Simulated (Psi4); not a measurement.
**CaBr (SMILES [Ca][Br]): U-r2SCAN/def2-TZVP (sweep point 4)**

Aim: the vertical ionisation energy of CaBr at U-r2SCAN/def2-TZVP (sweep point 4), from 2 runs. Input form: a Python script.

The results are computed with Psi4 1.11.

4 further runs of the same task are left out: 4 set aside as unsound or not needed.

## Step 1: Starting point

CaBr has 2 atoms, charge 0, and is taken as a doublet. As SMILES, `[Ca][Br]`. The shape is that of a PBE0-D4/def2-TZVP optimisation.

Bond lengths: Ca1–Br2 2.596 Å.

## Step 2: A single-point energy at U-r2SCAN/def2-TZVP (sweep point 4)

File run.py:

```python
import psi4

psi4.set_memory('1600 MB')
psi4.set_num_threads(1)
psi4.core.set_output_file('output.dat', False)

mol = psi4.geometry("""
0 2
Ca     0.000000     0.000000     0.018570
Br     0.000000     0.000000     2.614140
symmetry c1
""")

psi4.set_options(dict(reference='uks', puream=True, scf_type='pk', dft_radial_points=50, dft_spherical_points=194, maxiter=100))

e_tot = psi4.energy('r2scan/def2-TZVP', molecule=mol)
print(f'r2scan/def2-TZVP energy: {e_tot:.10f} Eh')
```

Launch:

```console
$ python run.py
```

output.dat:

```text
[...]
  Running in c1 symmetry.
[...]
  Nuclear repulsion =  142.713950103060228
[...]
  Multiplicity = 2
[...]
  Nalpha       = 28
  Nbeta        = 27
[...]
    Number of basis functions: 84
[...]
   @UKS iter   1: -3251.26608525561278   -1.26578e+00   1.98726e-02 DIIS/ADIIS
[...]
   @UKS iter  11: -3251.74686183690255   -1.70430e-08   1.82807e-07 DIIS
[...]
   @S^2 Observed:                7.504115640E-01
[...]
    Orbital Energies [Eh]
    ---------------------
    Alpha Occupied:
       1A   -482.168881     2A   -145.015924     3A    -62.229725
       4A    -56.011896     5A    -56.011721     6A    -56.011721
       7A    -15.322237     8A    -12.440915     9A    -12.440915
      10A    -12.438993    11A     -8.576266    12A     -6.375524
      13A     -6.374893    14A     -6.374893    15A     -2.474481
      16A     -2.474067    17A     -2.474067    18A     -2.473544
      19A     -2.473393    20A     -1.777436    21A     -1.063533
      22A     -1.063533    23A     -1.058925    24A     -0.672131
      25A     -0.268874    26A     -0.245588    27A     -0.245588
      28A     -0.146120
    Alpha Virtual:
[...]
  @UKS Final Energy: -3251.74686183690255
   => Energetics <=
    Nuclear Repulsion Energy =            142.7139501030602275
    One-Electron Energy =               -4796.6782152633968508
    Two-Electron Energy =                1529.6473851749838104
    DFT Exchange-Correlation Energy =    -127.4299818515503091
    Empirical Dispersion Energy =           0.0000000000000000
    VV10 Nonlocal Energy =                  0.0000000000000000
    Total Energy =                      -3251.7468618369025535
[...]
 Multipole Moments:
 ------------------------------------------------------------------------------------
     Multipole            Electronic (a.u.)      Nuclear  (a.u.)        Total (a.u.)
 ------------------------------------------------------------------------------------
 L = 1.  Multiply by 2.5417464519 to convert [e a0] to [Debye]
 Dipole X            :          0.0000000            0.0000000            0.0000000
 Dipole Y            :         -0.0000000            0.0000000           -0.0000000
 Dipole Z            :          5.7551992           -7.4132675           -1.6580682
 Magnitude           :                                                    1.6580682
[...]
```

On the terminal:

```text
r2scan/def2-TZVP energy: -3251.7468618369 Eh
```

It took 6.3 s on 1 thread of Intel Xeon at 2.70GHz, shared host; peak memory 0.42 GiB.

## Step 3: The singlet cation

File job.py:

```python
import psi4

psi4.set_memory('1600 MB')
psi4.set_num_threads(1)
psi4.set_output_file('output.dat', False)

geom = psi4.geometry("""
1 1
Ca     0.000000     0.000000     0.018570
Br     0.000000     0.000000     2.614140
symmetry c1
""")

psi4.set_options(dict(reference='rks', puream=True, scf_type='pk', dft_radial_points=50, dft_spherical_points=194))

result = psi4.energy("r2scan/def2-TZVP")
print(f'total energy {result:.8f} hartree = {result * 27.211386:.5f} eV')
```

Launch:

```console
$ python job.py
```

output.dat:

```text
[...]
  Running in c1 symmetry.
[...]
  Nuclear repulsion =  142.713950103060228
[...]
  Multiplicity = 1
[...]
  Nalpha       = 27
  Nbeta        = 27
[...]
    Number of basis functions: 84
[...]
   @RKS iter   1: -3251.04444367030783   -1.04414e+00   1.98437e-02 ADIIS/DIIS
[...]
   @RKS iter   9: -3251.52865443179235   -3.30708e-07   8.07863e-07 DIIS
[...]
    Orbital Energies [Eh]
    ---------------------
    Doubly Occupied:
       1A   -482.340542     2A   -145.251182     3A    -62.400751
       4A    -56.183155     5A    -56.182700     6A    -56.182700
       7A    -15.552935     8A    -12.671672     9A    -12.671672
      10A    -12.670505    11A     -8.746774    12A     -6.546681
      13A     -6.545030    14A     -6.545030    15A     -2.645312
      16A     -2.644668    17A     -2.644668    18A     -2.643436
      19A     -2.643285    20A     -2.003997    21A     -1.290262
      22A     -1.290262    23A     -1.282273    24A     -0.838084
      25A     -0.436345    26A     -0.408390    27A     -0.408390
[...]
  @RKS Final Energy: -3251.52865443179235
   => Energetics <=
    Nuclear Repulsion Energy =            142.7139501030602275
    One-Electron Energy =               -4786.2414685702224233
    Two-Electron Energy =                1519.2765146007977819
    DFT Exchange-Correlation Energy =    -127.2776505654281465
    Empirical Dispersion Energy =           0.0000000000000000
    VV10 Nonlocal Energy =                  0.0000000000000000
    Total Energy =                      -3251.5286544317923472
[...]
 Multipole Moments:
 ------------------------------------------------------------------------------------
     Multipole            Electronic (a.u.)      Nuclear  (a.u.)        Total (a.u.)
 ------------------------------------------------------------------------------------
 L = 1.  Multiply by 2.5417464519 to convert [e a0] to [Debye]
 Dipole X            :         -0.0000000            0.0000000           -0.0000000
 Dipole Y            :         -0.0000000            0.0000000           -0.0000000
 Dipole Z            :          2.0468685           -7.4132675           -5.3663990
 Magnitude           :                                                    5.3663990
[...]
```

The script printed:

```text
total energy -3251.52865443 hartree = -88478.60131 eV
```

It took 5.4 s on 1 thread of Intel Xeon at 2.70GHz, shared host; peak memory 0.42 GiB.

## Step 4: Results

Level: U-r2SCAN/def2-TZVP (sweep point 4).

| quantity | value |
| --- | --- |
| doublet CaBr: total energy | -3251.74686 Eh |
| doublet CaBr: dipole moment | 4.21 D |
| doublet CaBr: HOMO energy (highest over α and β) | -3.98 eV |
| doublet CaBr: LUMO energy (lowest over α and β) | -2.59 eV |
| doublet CaBr: ⟨S²⟩ | 0.750 |
| singlet cation: total energy | -3251.52865 Eh |
| singlet cation: HOMO energy | -11.11 eV |
| singlet cation: LUMO energy | -7.22 eV |
| singlet cation: HOMO–LUMO gap | 3.89 eV |
| vertical ionisation energy (to the singlet cation) | 5.938 eV |

In words: The vertical ionisation energy comes to 5.94 eV (573 kJ/mol). 
